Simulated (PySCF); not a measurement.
# CH₆F₂P₂Si: core binding energies at several levels of theory, part 3 of 3

PySCF 2.14.0. Atoms count from 0.

### Step 9. Core-electron binding energies: SCAN, X2C

What the job is given:

```
{"job": {"kind": "xps", "basis": "def2-TZVP"}, "charge": 0, "multiplicity": 1}
F      2.468019    -0.337861     0.988472
C      1.659902     0.553112     0.361129
F      1.136098     1.384106     1.306344
Si     0.216498    -0.362723    -0.531596
P     -1.106418     1.267802    -1.380471
P     -0.622591    -1.800667     0.999081
H      2.285942     1.167271    -0.313130
H      0.797280    -1.131441    -1.673363
H     -1.740955     1.525261    -0.127303
H     -2.109333     0.345293    -1.811650
H     -1.883182    -1.905920     0.332161
H     -1.058117    -0.731117     1.842147
```

Level: delta-SCF UKS SCAN, def2-TZVP on the ionised atom, pcseg-1 elsewhere, spin-free X2C.

Output:

```text
ground state, core basis on atom 0 (F), 143 functions
  cycle   1  E = -1215.66985300  |g| = 6.51e-01
  cycle   2  E = -1215.53048592  |g| = 1.15e+00
  cycle   3  E = -1215.74058419  |g| = 8.25e-02
  cycle   4  E = -1215.74195667  |g| = 3.86e-02
  cycle   5  E = -1215.74231020  |g| = 1.39e-02
  cycle   6  E = -1215.74234263  |g| = 4.02e-03
  cycle   7  E = -1215.74234644  |g| = 6.66e-04
  cycle   8  E = -1215.74234949  |g| = 3.45e-04
  E(ground) = -1215.81497592 Eh
hole in F 1s of atom 0
  cycle   1  E = -1189.37042975  |g| = 2.46e+00
  cycle   2  E = -1187.76407741  |g| = 2.31e+00
  cycle   3  E = -1189.41877694  |g| = 1.12e+00
  cycle   4  E = -1190.20508654  |g| = 3.16e-01
  cycle   5  E = -1190.22621160  |g| = 1.88e-01
  cycle   6  E = -1190.23762193  |g| = 7.69e-02
  cycle   7  E = -1190.23964160  |g| = 1.16e-02
  cycle   8  E = -1190.23971654  |g| = 4.74e-03
  cycle   9  E = -1190.23973242  |g| = 6.08e-04
  cycle  10  E = -1190.23973337  |g| = 4.21e-04
  E(ion) = -1190.31881603 Eh   <S^2> = 0.7564   hole on atom = 1.000   binding energy = 693.786 eV
ground state, core basis on atom 1 (C), 143 functions
  cycle   1  E = -1215.70911485  |g| = 8.61e-02
  cycle   2  E = -1215.70673346  |g| = 1.49e-01
  cycle   3  E = -1215.71021202  |g| = 9.06e-03
  cycle   4  E = -1215.71022953  |g| = 3.05e-03
  cycle   5  E = -1215.71022959  |g| = 8.91e-04
  cycle   6  E = -1215.71023058  |g| = 3.44e-04
  E(ground) = -1215.78056045 Eh
hole in C 1s of atom 1
  cycle   1  E = -1204.31195313  |g| = 1.47e+00
  cycle   2  E = -1197.90896264  |g| = 3.04e+00
  cycle   3  E = -1204.29486339  |g| = 1.07e+00
  cycle   4  E = -1204.71407167  |g| = 5.96e-01
  cycle   5  E = -1204.84663493  |g| = 1.73e-01
  cycle   6  E = -1204.85493012  |g| = 6.75e-02
  cycle   7  E = -1204.85734856  |g| = 2.75e-02
  cycle   8  E = -1204.85759849  |g| = 1.06e-02
  cycle   9  E = -1204.85765440  |g| = 2.97e-03
  cycle  10  E = -1204.85766093  |g| = 1.27e-03
  cycle  11  E = -1204.85766089  |g| = 5.43e-04
  cycle  12  E = -1204.85766043  |g| = 2.27e-04
  E(ion) = -1204.92898414 Eh   <S^2> = 0.7707   hole on atom = 1.000   binding energy = 295.286 eV
ground state, core basis on atom 3 (Si), 145 functions
  cycle   1  E = -1215.73188886  |g| = 4.25e-02
  cycle   2  E = -1215.73161085  |g| = 4.57e-02
  cycle   3  E = -1215.73215404  |g| = 1.26e-02
  cycle   4  E = -1215.73219652  |g| = 2.74e-03
  cycle   5  E = -1215.73219752  |g| = 5.51e-04
  cycle   6  E = -1215.73219690  |g| = 2.01e-04
  E(ground) = -1215.76170748 Eh
hole in Si 1s of atom 3
  cycle   1  E = -1146.76008958  |g| = 2.96e+00
  cycle   2  E = -1146.33656626  |g| = 1.96e+00
  cycle   3  E = -1146.97365847  |g| = 9.96e-01
  cycle   4  E = -1147.68163454  |g| = 2.58e-01
  cycle   5  E = -1147.71163065  |g| = 1.32e-01
  cycle   6  E = -1147.71849830  |g| = 3.06e-02
  cycle   7  E = -1147.71891763  |g| = 6.69e-03
  cycle   8  E = -1147.71894808  |g| = 1.94e-03
  cycle   9  E = -1147.71895128  |g| = 8.64e-04
  cycle  10  E = -1147.71895189  |g| = 5.27e-04
  cycle  11  E = -1147.71895287  |g| = 2.16e-04
  E(ion) = -1147.75863158 Eh   <S^2> = 0.7529   hole on atom = 1.000   binding energy = 1850.458 eV
hole in Si 2p of atom 3
  cycle   1  E = -1211.43588608  |g| = 1.19e+00
  cycle   2  E = -1210.91154638  |g| = 1.31e+00
  cycle   3  E = -1211.63775368  |g| = 4.49e-01
  cycle   4  E = -1211.76622624  |g| = 1.29e-01
  cycle   5  E = -1211.77074647  |g| = 7.56e-02
  cycle   6  E = -1211.77335479  |g| = 8.99e-03
  cycle   7  E = -1211.77340391  |g| = 2.09e-03
  cycle   8  E = -1211.77340668  |g| = 1.17e-03
  cycle   9  E = -1211.77340579  |g| = 3.77e-04
  E(ion) = -1211.81743750 Eh   <S^2> = 0.7523   hole on atom = 1.003   binding energy = 107.329 eV
  2p3/2 = 107.131 eV   2p1/2 = 107.742 eV
ground state, core basis on atom 4 (P), 145 functions
  cycle   1  E = -1215.72050018  |g| = 4.70e-02
  cycle   2  E = -1215.71988410  |g| = 6.23e-02
  cycle   3  E = -1215.72124297  |g| = 7.01e-03
  cycle   4  E = -1215.72125103  |g| = 2.97e-03
  cycle   5  E = -1215.72125123  |g| = 5.26e-04
  cycle   6  E = -1215.72125123  |g| = 2.33e-04
  E(ground) = -1215.76263853 Eh
hole in P 1s of atom 4
  cycle   1  E = -1135.52907054  |g| = 3.19e+00
  cycle   2  E = -1133.10183754  |g| = 2.43e+00
  cycle   3  E = -1127.08982199  |g| = 2.51e+00
  cycle   4  E = -1136.51702141  |g| = 2.64e-01
  cycle   5  E = -1136.50276536  |g| = 3.33e-01
  cycle   6  E = -1136.55530112  |g| = 4.74e-02
  cycle   7  E = -1136.55635560  |g| = 1.67e-02
  cycle   8  E = -1136.55648110  |g| = 4.84e-03
  cycle   9  E = -1136.55649507  |g| = 1.84e-03
  cycle  10  E = -1136.55649882  |g| = 6.80e-04
  cycle  11  E = -1136.55649791  |g| = 3.14e-04
  E(ion) = -1136.59966510 Eh   <S^2> = 0.7520   hole on atom = 1.000   binding energy = 2154.134 eV
hole in P 2p of atom 4
  cycle   1  E = -1210.28129310  |g| = 1.33e+00
  cycle   2  E = -1208.03241870  |g| = 1.86e+00
  cycle   3  E = -1210.20850129  |g| = 7.84e-01
  cycle   4  E = -1210.65869565  |g| = 1.50e-01
  cycle   5  E = -1210.66000812  |g| = 1.57e-01
  cycle   6  E = -1210.66926357  |g| = 3.72e-02
  cycle   7  E = -1210.66985372  |g| = 1.04e-02
  cycle   8  E = -1210.66991405  |g| = 4.46e-03
  cycle   9  E = -1210.66992128  |g| = 2.15e-03
  cycle  10  E = -1210.66992499  |g| = 7.19e-04
  cycle  11  E = -1210.66992672  |g| = 4.07e-04
  E(ion) = -1210.72396367 Eh   <S^2> = 0.7536   hole on atom = 1.002   binding energy = 137.109 eV
  2p3/2 = 136.884 eV   2p1/2 = 137.758 eV
```

Wall time 33 s (1 thread of Arm Neoverse V1, shared host); peak memory 0.53 GiB.

Binding energies by hole, beside the orbital energy of the ground state; the difference holds orbital relaxation and, for a density functional, its self-interaction error:

```csv
hole,stands for,environment,ΔSCF (eV; 2p as the shell's mean),−ε (eV),⟨S²⟩
F1s on F0,"F0, F2",fluorine of a CF2 group,693.79,667.3,0.756
C1s on C1,C1,sp3 CH bonded to 2 F and Si,295.29,277.8,0.771
Si1s on Si3,Si3,"silicon bonded to C, 2 P, H",1850.46,1795.0,0.753
Si2p on Si3,Si3,"silicon bonded to C, 2 P, H",107.33,97.0,0.752
P1s on P4,"P4, P5","phosphorus bonded to Si, 2 H",2154.13,2094.2,0.752
P2p on P4,"P4, P5","phosphorus bonded to Si, 2 H",137.18,126.2,0.754
```

Each hole run stands for the others of its class of like atoms.

With the spin-orbit splitting: Si3 2p3/2 107.13, 2p1/2 107.74 eV; P4 2p3/2 136.88, 2p1/2 137.76 eV. The table gives each 2p level as the mean over the whole 2p shell (two parts 2p3/2, one part 2p1/2), which differs a little from the single hole in the log.

### Step 10. X-ray photoelectron lines: SCAN, non-relativistic

The job, as its differences from that of step 9:

```diff
@@ -1,2 +1,2 @@
-{"job": {"kind": "xps", "basis": "def2-TZVP"}, "charge": 0, "multiplicity": 1}
+{"job": {"kind": "xps", "x2c": false}, "charge": 0, "multiplicity": 1}
 F      2.468019    -0.337861     0.988472
```

Level: delta-SCF UKS SCAN, pcX-2 on the ionised atom, pcseg-1 elsewhere, non-relativistic.

Output:

```text
ground state, core basis on atom 0 (F), 157 functions
  cycle   1  E = -1213.46345950  |g| = 6.49e-01
  cycle   2  E = -1213.32852553  |g| = 1.14e+00
  cycle   3  E = -1213.53175489  |g| = 8.09e-02
  cycle   4  E = -1213.53289670  |g| = 4.35e-02
  cycle   5  E = -1213.53333800  |g| = 1.47e-02
  cycle   6  E = -1213.53336808  |g| = 4.66e-03
  cycle   7  E = -1213.53337492  |g| = 7.80e-04
  cycle   8  E = -1213.53337452  |g| = 3.53e-04
  E(ground) = -1213.60706825 Eh
hole in F 1s of atom 0
  cycle   1  E = -1187.18662205  |g| = 2.58e+00
  cycle   2  E = -1185.54126584  |g| = 2.57e+00
  cycle   3  E = -1187.35834754  |g| = 1.06e+00
  cycle   4  E = -1188.03712283  |g| = 3.41e-01
  cycle   5  E = -1188.06747039  |g| = 1.91e-01
  cycle   6  E = -1188.07870193  |g| = 7.34e-02
  cycle   7  E = -1188.08054077  |g| = 1.15e-02
  cycle   8  E = -1188.08061833  |g| = 4.29e-03
  cycle   9  E = -1188.08063201  |g| = 6.71e-04
  cycle  10  E = -1188.08063240  |g| = 4.09e-04
  E(ion) = -1188.16056824 Eh   <S^2> = 0.7571   hole on atom = 1.000   binding energy = 692.435 eV
ground state, core basis on atom 1 (C), 157 functions
  cycle   1  E = -1213.49987572  |g| = 8.95e-02
  cycle   2  E = -1213.49771085  |g| = 1.42e-01
  cycle   3  E = -1213.50084253  |g| = 1.32e-02
  cycle   4  E = -1213.50085907  |g| = 7.61e-03
  cycle   5  E = -1213.50087326  |g| = 1.26e-03
  cycle   6  E = -1213.50087481  |g| = 4.22e-04
  E(ground) = -1213.57171325 Eh
hole in C 1s of atom 1
  cycle   1  E = -1202.10347046  |g| = 1.50e+00
  cycle   2  E = -1195.57248355  |g| = 3.28e+00
  cycle   3  E = -1202.22490270  |g| = 9.60e-01
  cycle   4  E = -1202.54369639  |g| = 5.77e-01
  cycle   5  E = -1202.65474493  |g| = 1.62e-01
  cycle   6  E = -1202.66278334  |g| = 5.19e-02
  cycle   7  E = -1202.66426985  |g| = 2.08e-02
  cycle   8  E = -1202.66443620  |g| = 1.09e-02
  cycle   9  E = -1202.66448214  |g| = 3.09e-03
  cycle  10  E = -1202.66448999  |g| = 1.34e-03
  cycle  11  E = -1202.66449031  |g| = 5.18e-04
  cycle  12  E = -1202.66448939  |g| = 2.51e-04
  E(ion) = -1202.73665275 Eh   <S^2> = 0.7723   hole on atom = 1.000   binding energy = 294.837 eV
ground state, core basis on atom 3 (Si), 168 functions
  cycle   1  E = -1213.52996356  |g| = 2.45e-02
  cycle   2  E = -1213.52998044  |g| = 1.00e-02
  cycle   3  E = -1213.52999018  |g| = 8.47e-03
  cycle   4  E = -1213.53001649  |g| = 1.47e-03
  cycle   5  E = -1213.53001777  |g| = 6.88e-04
  cycle   6  E = -1213.53001797  |g| = 1.12e-04
  E(ground) = -1213.56057333 Eh
hole in Si 1s of atom 3
  cycle   1  E = -1144.74353044  |g| = 4.32e+00
  cycle   2  E = -1144.35743453  |g| = 2.35e+00
  cycle   3  E = -1144.86121861  |g| = 1.16e+00
  cycle   4  E = -1145.71663373  |g| = 4.18e-01
  cycle   5  E = -1145.80816275  |g| = 1.59e-01
  cycle   6  E = -1145.81549692  |g| = 6.92e-02
  cycle   7  E = -1145.81747718  |g| = 9.71e-03
  cycle   8  E = -1145.81754081  |g| = 2.94e-03
  cycle   9  E = -1145.81754310  |g| = 1.44e-03
  cycle  10  E = -1145.81754666  |g| = 5.34e-04
  cycle  11  E = -1145.81754596  |g| = 3.05e-04
  E(ion) = -1145.85707429 Eh   <S^2> = 0.7531   hole on atom = 1.000   binding energy = 1842.306 eV
hole in Si 2p of atom 3
  cycle   1  E = -1209.23496128  |g| = 1.24e+00
  cycle   2  E = -1208.73559060  |g| = 1.38e+00
  cycle   3  E = -1209.46222864  |g| = 4.21e-01
  cycle   4  E = -1209.56923900  |g| = 1.40e-01
  cycle   5  E = -1209.57532391  |g| = 7.44e-02
  cycle   6  E = -1209.57777310  |g| = 9.74e-03
  cycle   7  E = -1209.57782199  |g| = 3.03e-03
  cycle   8  E = -1209.57782796  |g| = 1.29e-03
  cycle   9  E = -1209.57782850  |g| = 3.50e-04
  E(ion) = -1209.62139738 Eh   <S^2> = 0.7524   hole on atom = 1.002   binding energy = 107.190 eV
  2p3/2 = 106.992 eV   2p1/2 = 107.608 eV
ground state, core basis on atom 4 (P), 168 functions
  cycle   1  E = -1213.52231195  |g| = 5.34e-02
  cycle   2  E = -1213.52188977  |g| = 6.00e-02
  cycle   3  E = -1213.52280411  |g| = 7.61e-03
  cycle   4  E = -1213.52282397  |g| = 3.49e-03
  cycle   5  E = -1213.52282663  |g| = 1.08e-03
  cycle   6  E = -1213.52282465  |g| = 2.89e-04
  E(ground) = -1213.56485006 Eh
hole in P 1s of atom 4
  cycle   1  E = -1133.57499929  |g| = 4.68e+00
  cycle   2  E = -1131.31435770  |g| = 2.74e+00
  cycle   3  E = -1123.33072921  |g| = 2.84e+00
  cycle   4  E = -1134.65756735  |g| = 3.28e-01
  cycle   5  E = -1134.65199186  |g| = 3.72e-01
  cycle   6  E = -1134.72198427  |g| = 6.65e-02
  cycle   7  E = -1134.72350860  |g| = 2.83e-02
  cycle   8  E = -1134.72382955  |g| = 8.52e-03
  cycle   9  E = -1134.72387015  |g| = 2.93e-03
  cycle  10  E = -1134.72387660  |g| = 9.00e-04
  cycle  11  E = -1134.72387625  |g| = 3.66e-04
  E(ion) = -1134.76635145 Eh   <S^2> = 0.7521   hole on atom = 1.000   binding energy = 2144.216 eV
hole in P 2p of atom 4
  cycle   1  E = -1208.08793950  |g| = 1.38e+00
  cycle   2  E = -1205.94624051  |g| = 1.89e+00
  cycle   3  E = -1208.01920941  |g| = 7.90e-01
  cycle   4  E = -1208.47339294  |g| = 1.53e-01
  cycle   5  E = -1208.47397985  |g| = 1.55e-01
  cycle   6  E = -1208.48277692  |g| = 4.32e-02
  cycle   7  E = -1208.48347392  |g| = 1.27e-02
  cycle   8  E = -1208.48356372  |g| = 5.29e-03
  cycle   9  E = -1208.48357463  |g| = 2.42e-03
  cycle  10  E = -1208.48357779  |g| = 7.35e-04
  cycle  11  E = -1208.48357906  |g| = 4.64e-04
  E(ion) = -1208.53711899 Eh   <S^2> = 0.7539   hole on atom = 1.002   binding energy = 136.812 eV
  2p3/2 = 136.581 eV   2p1/2 = 137.461 eV
```

It took 34 s on 1 thread of Arm Neoverse V1, shared host; peak memory 0.61 GiB.

Binding energies by hole, beside the orbital energy of the ground state; the difference holds orbital relaxation and, for a density functional, its self-interaction error:

```csv
hole,stands for,environment,ΔSCF (eV; 2p as the shell's mean),−ε (eV),⟨S²⟩
F1s on F0,"F0, F2",fluorine of a CF2 group,692.43,666.6,0.757
C1s on C1,C1,sp3 CH bonded to 2 F and Si,294.84,277.8,0.772
Si1s on Si3,Si3,"silicon bonded to C, 2 P, H",1842.31,1790.0,0.753
Si2p on Si3,Si3,"silicon bonded to C, 2 P, H",107.20,97.0,0.752
P1s on P4,"P4, P5","phosphorus bonded to Si, 2 H",2144.22,2087.5,0.752
P2p on P4,"P4, P5","phosphorus bonded to Si, 2 H",136.87,126.1,0.754
```

Each hole run stands for the others of its class of like atoms.

With the spin-orbit splitting: Si3 2p3/2 106.99, 2p1/2 107.61 eV; P4 2p3/2 136.58, 2p1/2 137.46 eV. The table gives each 2p level as the mean over the whole 2p shell (two parts 2p3/2, one part 2p1/2), which differs a little from the single hole in the log.

### Step 11. Summary of results

What follows sums up all 3 parts.

| quantity | value |
| --- | --- |
| point group | C1 |
| rotational constants (main isotopes) | 1.78, 1.38, 0.93 GHz |
| F1s binding energies, SCAN/pcX-2 | F0 693.07 eV |
| C1s binding energies, SCAN/pcX-2 | C1 294.93 eV |
| Si1s binding energies, SCAN/pcX-2 | Si3 1846.65 eV |
| Si2p binding energies, SCAN/pcX-2 | Si3 107.15 eV |
| P1s binding energies, SCAN/pcX-2 | P4 2150.06 eV |
| P2p binding energies, SCAN/pcX-2 | P4 136.82 eV |
| F1s binding energies, B3LYP/pcX-2 | F0 692.73 eV |
| C1s binding energies, B3LYP/pcX-2 | C1 294.93 eV |
| Si1s binding energies, B3LYP/pcX-2 | Si3 1845.23 eV |
| Si2p binding energies, B3LYP/pcX-2 | Si3 107.07 eV |
| P1s binding energies, B3LYP/pcX-2 | P4 2148.31 eV |
| P2p binding energies, B3LYP/pcX-2 | P4 136.63 eV |
| F1s binding energies, PBE0/pcX-2 | F0 692.16 eV |
| C1s binding energies, PBE0/pcX-2 | C1 294.42 eV |
| Si1s binding energies, PBE0/pcX-2 | Si3 1844.48 eV |
| Si2p binding energies, PBE0/pcX-2 | Si3 106.82 eV |
| P1s binding energies, PBE0/pcX-2 | P4 2147.62 eV |
| P2p binding energies, PBE0/pcX-2 | P4 136.42 eV |
| F1s binding energies, PBE/pcX-2 | F0 691.86 eV |
| C1s binding energies, PBE/pcX-2 | C1 293.81 eV |
| Si1s binding energies, PBE/pcX-2 | Si3 1843.26 eV |
| Si2p binding energies, PBE/pcX-2 | Si3 106.41 eV |
| P1s binding energies, PBE/pcX-2 | P4 2146.31 eV |
| P2p binding energies, PBE/pcX-2 | P4 136.00 eV |
| F1s binding energies, HF/pcX-2 | F0 692.27 eV |
| C1s binding energies, HF/pcX-2 | C1 295.20 eV |
| Si1s binding energies, HF/pcX-2 | Si3 1847.58 eV |
| Si2p binding energies, HF/pcX-2 | Si3 106.66 eV |
| P1s binding energies, HF/pcX-2 | P4 2151.11 eV |
| P2p binding energies, HF/pcX-2 | P4 136.37 eV |
| F1s binding energies, SCAN/pcX-1 | F0 693.21 eV |
| C1s binding energies, SCAN/pcX-1 | C1 294.94 eV |
| Si1s binding energies, SCAN/pcX-1 | Si3 1846.67 eV |
| Si2p binding energies, SCAN/pcX-1 | Si3 107.27 eV |
| P1s binding energies, SCAN/pcX-1 | P4 2150.10 eV |
| P2p binding energies, SCAN/pcX-1 | P4 136.96 eV |
| F1s binding energies, SCAN/def2-TZVP | F0 693.79 eV |
| C1s binding energies, SCAN/def2-TZVP | C1 295.29 eV |
| Si1s binding energies, SCAN/def2-TZVP | Si3 1850.46 eV |
| Si2p binding energies, SCAN/def2-TZVP | Si3 107.33 eV |
| P1s binding energies, SCAN/def2-TZVP | P4 2154.13 eV |
| P2p binding energies, SCAN/def2-TZVP | P4 137.18 eV |
| F1s binding energies, SCAN/pcX-2, non-relativistic | F0 692.43 eV |
| C1s binding energies, SCAN/pcX-2, non-relativistic | C1 294.84 eV |
| Si1s binding energies, SCAN/pcX-2, non-relativistic | Si3 1842.31 eV |
| Si2p binding energies, SCAN/pcX-2, non-relativistic | Si3 107.20 eV |
| P1s binding energies, SCAN/pcX-2, non-relativistic | P4 2144.22 eV |
| P2p binding energies, SCAN/pcX-2, non-relativistic | P4 136.87 eV |

Single values in the summary come from the first run of each kind that ended normally (SCAN/pcX-2), which need not be the best level. Over 9 steps the energy fell by 0.119 eV; of the close pairs, P4–H9 changed most, 1.381 to 1.429 Å. No frequency check was run at this level, so the end point may be a saddle.
